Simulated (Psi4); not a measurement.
# TaCl5 (tantalum pentachloride) at HSE06/def2-TZVP (density fitting, core potential)

Aim: the vertical ionisation energy of TaCl5 (tantalum pentachloride) at HSE06/def2-TZVP (density fitting, core potential), from 2 runs. 

The calculation is run with Psi4 1.11.

## (1) The system as given

TaCl5: 6 atoms, total charge 0, spin state singlet. As SMILES, `Cl[Ta](Cl)(Cl)(Cl)Cl`. The shape is that of a PBE0-D4/def2-TZVP optimisation.

Bond lengths: Cl1–Ta2 2.274 Å, Ta2–Cl3 2.320 Å, Ta2–Cl4 2.320 Å, Ta2–Cl5 2.274 Å, Ta2–Cl6 2.274 Å. Angles: Cl1–Ta2–Cl3 90.0°, Cl1–Ta2–Cl4 90.0°, Cl1–Ta2–Cl5 120.0°, Cl1–Ta2–Cl6 120.0°, Cl3–Ta2–Cl4 180.0°, Cl3–Ta2–Cl5 90.0°, Cl3–Ta2–Cl6 90.0°, Cl4–Ta2–Cl5 90.0°, Cl4–Ta2–Cl6 90.0°, Cl5–Ta2–Cl6 120.0°.

## (2) Energy and forces at HSE06/def2-TZVP (density fitting, core potential)

input.in

```
memory 2200 mb

molecule system {
  0 1
  Cl    -0.945870    -1.732280     1.129070
  Ta    -0.000010     0.000020     0.000000
  Cl     0.088620    -1.299730    -1.919800
  Cl    -0.088890     1.299790     1.919770
  Cl     2.262070     0.225440    -0.048090
  Cl    -1.315920     1.506750    -1.080940
  symmetry c1
}

set basis def2-TZVP
set puream true
set e_convergence 1e-09
set d_convergence 1e-08
set scf_type df
set dft_radial_points 99
set dft_spherical_points 590

E, wfn = gradient("hse06", return_wfn=True)
oeprop(wfn, "QUADRUPOLE", "MULLIKEN_CHARGES", "WIBERG_LOWDIN_INDICES")
```

Started as:

```sh
psi4 -n 1 input.in input.out
```

input.out:

```text
[...]
    !!!  WARNING: ECP capability is in beta. Please check occupations closely.  !!!
[...]
  Running in c1 symmetry.
[...]
  Nuclear repulsion =  687.025809757522211
[...]
  Multiplicity = 1
[...]
  Nalpha       = 49
  Nbeta        = 49
[...]
    Number of basis functions: 225
[...]
   @DF-RKS iter   1: -2357.55007392741163   -9.84113e-02   3.31757e-03 ADIIS/DIIS
[...]
   @DF-RKS iter  13: -2357.73059035318965   -9.09495e-13   2.70755e-09 DIIS
[...]
    Orbital Energies [Eh]
    ---------------------
    Doubly Occupied:
       1A   -101.727469     2A   -101.727455     3A   -101.727452
       4A   -101.704517     5A   -101.704511     6A     -9.547158
       7A     -9.547145     8A     -9.547140     9A     -9.524431
      10A     -9.524423    11A     -7.275601    12A     -7.275586
      13A     -7.275583    14A     -7.273382    15A     -7.273369
      16A     -7.273367    17A     -7.272291    18A     -7.272278
      19A     -7.272276    20A     -7.252069    21A     -7.252066
      22A     -7.250501    23A     -7.250501    24A     -7.250498
      25A     -7.250497    26A     -2.869961    27A     -1.601018
      28A     -1.601015    29A     -1.597445    30A     -0.866377
      31A     -0.848455    32A     -0.848443    33A     -0.836368
      34A     -0.823117    35A     -0.450079    36A     -0.434715
[...]
  @DF-RKS Final Energy: -2357.73059035318965
   => Energetics <=
    Nuclear Repulsion Energy =            687.0258097575222109
    One-Electron Energy =               -4643.3028483947236964
    Two-Electron Energy =                1711.4887771703699855
    DFT Exchange-Correlation Energy =    -112.9423288863583821
    Empirical Dispersion Energy =           0.0000000000000000
    VV10 Nonlocal Energy =                  0.0000000000000000
    Total Energy =                      -2357.7305903531896547
[...]
  -Total Gradient:
     Atom            X                  Y                   Z
    ------   -----------------  -----------------  -----------------
       1        0.000705144429     0.001318744639    -0.000861523430
       2        0.000001919754     0.000007702425    -0.000001297519
       3       -0.000066303384     0.000939608166     0.001390992175
       4        0.000060469109    -0.000942007911    -0.001389925409
       5       -0.001724654239    -0.000174712911     0.000036018459
       6        0.001001852134    -0.001142191981     0.000819900009
[...]
 Multipole Moments:
 ------------------------------------------------------------------------------------
     Multipole            Electronic (a.u.)      Nuclear  (a.u.)        Total (a.u.)
 ------------------------------------------------------------------------------------
 L = 1.  Multiply by 2.5417464519 to convert [e a0] to [Debye]
 Dipole X            :         -0.0006755            0.0008354            0.0001599
 Dipole Y            :          0.0018405           -0.0018101            0.0000304
 Dipole Z            :         -0.0001103            0.0001392            0.0000290
 Magnitude           :                                                    0.0001653
 L = 2.  Multiply by 1.3450342976 to convert [e a0^2] to [Debye ang]
 Quadrupole XX       :       -534.5980018          471.0360537          -63.5619480
 Quadrupole XY       :          4.0371467           -3.9466411            0.0905056
[...]
  Mulliken Charges: (a.u.)
   Center  Symbol    Alpha    Beta     Spin     Total
       1    CL     8.60479  8.60479  0.00000 -0.20959
       2    TA     5.93010  5.93010  0.00000  1.13979
       3    CL     8.62776  8.62776  0.00000 -0.25553
       4    CL     8.62776  8.62776  0.00000 -0.25552
       5    CL     8.60478  8.60478  0.00000 -0.20956
       6    CL     8.60480  8.60480  0.00000 -0.20959
   Total alpha = 49.00000, Total beta = 49.00000, Total charge = -0.00000
  Wiberg Bond Indices using Orthogonal Lowdin Orbitals:
[...]
```

It took 3.1 min on 1 thread of Intel Xeon at 2.50GHz (Skylake/Cascade Lake), shared host; peak memory 1.9 GiB.

## (3) The doublet cation: the energy at UHSE06/def2-TZVP (density fitting, core potential)

job.py

```python
import psi4

psi4.set_memory('2200 MB')
psi4.set_num_threads(1)
psi4.core.set_output_file('cl5ta.out', False)

geom = psi4.geometry("""
1 2
Cl
Ta 1 2.273832
Cl 2 2.320094 1 89.99851
Cl 2 2.32009 1 89.99966 3 179.99404
Cl 2 2.273793 1 119.99093 3 -90.00138
Cl 2 2.273826 5 119.99948 3 -89.99877
symmetry c1
""")

psi4.set_options({
    'basis': 'def2-TZVP',
    'reference': 'uks',
    'puream': True,
    'e_convergence': 1e-09,
    'd_convergence': 1e-08,
    'scf_type': 'df',
    'dft_radial_points': 99,
    'dft_spherical_points': 590,
    'maxiter': 100,
})

result, w = psi4.energy('HSE06', return_wfn=True)
psi4.oeprop(w, 'QUADRUPOLE', 'WIBERG_LOWDIN_INDICES', 'MULLIKEN_CHARGES')
print(f'total energy {result:.8f} hartree = {result * 27.211386:.5f} eV')
```

Started as:

```sh
python job.py
```

cl5ta.out (excerpt; [...] marks lines left out):

```text
[...]
  Running in c1 symmetry.
[...]
  Nuclear repulsion =  687.025846906517700
[...]
  Multiplicity = 2
[...]
  Nalpha       = 49
  Nbeta        = 48
[...]
    Number of basis functions: 225
[...]
   @DF-UKS iter   1: -2357.17879858323886    3.67964e-01   2.95724e-03 ADIIS/DIIS
[...]
   @DF-UKS iter  25: -2357.32859160177986   -4.54747e-13   5.47040e-09 DIIS
[...]
   @S^2 Observed:                7.602674847E-01
[...]
  @DF-UKS Final Energy: -2357.32859160177986
   => Energetics <=
    Nuclear Repulsion Energy =            687.0258469065176996
    One-Electron Energy =               -4624.0341666106323828
    Two-Electron Energy =                1692.3282979919104037
    DFT Exchange-Correlation Energy =    -112.6485698895751568
    Empirical Dispersion Energy =           0.0000000000000000
    VV10 Nonlocal Energy =                  0.0000000000000000
    Total Energy =                      -2357.3285916017798627
[...]
 Multipole Moments:
 ------------------------------------------------------------------------------------
     Multipole            Electronic (a.u.)      Nuclear  (a.u.)        Total (a.u.)
 ------------------------------------------------------------------------------------
 L = 1.  Multiply by 2.5417464519 to convert [e a0] to [Debye]
 Dipole X            :          0.0058936           -0.0013973            0.0044963
 Dipole Y            :          0.0008380           -0.0009318           -0.0000938
 Dipole Z            :         -0.2833794           -0.0010966           -0.2844760
 Magnitude           :                                                    0.2845116
 L = 2.  Multiply by 1.3450342976 to convert [e a0^2] to [Debye ang]
 Quadrupole XX       :       -526.4769765          470.8079484          -55.6690281
 Quadrupole XY       :         -0.0150098            0.0151316            0.0001218
[...]
  Mulliken Charges: (a.u.)
   Center  Symbol    Alpha    Beta     Spin     Total
       1    CL     8.64189  8.34251  0.29939  0.01560
       2    TA     5.86689  6.01075 -0.14386  1.12236
       3    CL     8.66236  8.36157  0.30079 -0.02394
       4    CL     8.66234  8.36163  0.30071 -0.02396
       5    CL     8.58261  8.46299  0.11962 -0.04560
       6    CL     8.58391  8.46055  0.12336 -0.04446
   Total alpha = 49.00000, Total beta = 48.00000, Total charge =  1.00000
  Wiberg Bond Indices using Orthogonal Lowdin Orbitals:
[...]
```

On the terminal:

```text
total energy -2357.32859160 hartree = -64146.17823 eV
```

It took 5.5 min on 1 thread of Intel Xeon at 2.50GHz (Skylake/Cascade Lake), shared host; peak memory 1.9 GiB.

## (4) Outcome

Level: HSE06/def2-TZVP (density fitting, core potential).

| quantity | value |
| --- | --- |
| singlet TaCl5: total energy | -2357.73059 Eh |
| singlet TaCl5: dipole moment | 0.00 D |
| singlet TaCl5: HOMO energy | -8.79 eV |
| singlet TaCl5: LUMO energy | -4.09 eV |
| singlet TaCl5: HOMO–LUMO gap | 4.69 eV |
| singlet TaCl5: largest force on an atom | 0.089 eV/Å |
| doublet cation: total energy | -2357.32859 Eh |
| doublet cation: HOMO energy (highest over α and β) | -13.66 eV |
| doublet cation: LUMO energy (lowest over α and β) | -13.09 eV |
| doublet cation: ⟨S²⟩ | 0.760 |
| vertical ionisation energy (to the doublet cation) | 10.939 eV |

**Reading.** Removing an electron at fixed nuclei costs 10.94 eV (252 kcal/mol). −ε(HOMO) before ionisation, 8.79 eV, is 2.15 eV below this ionisation energy.
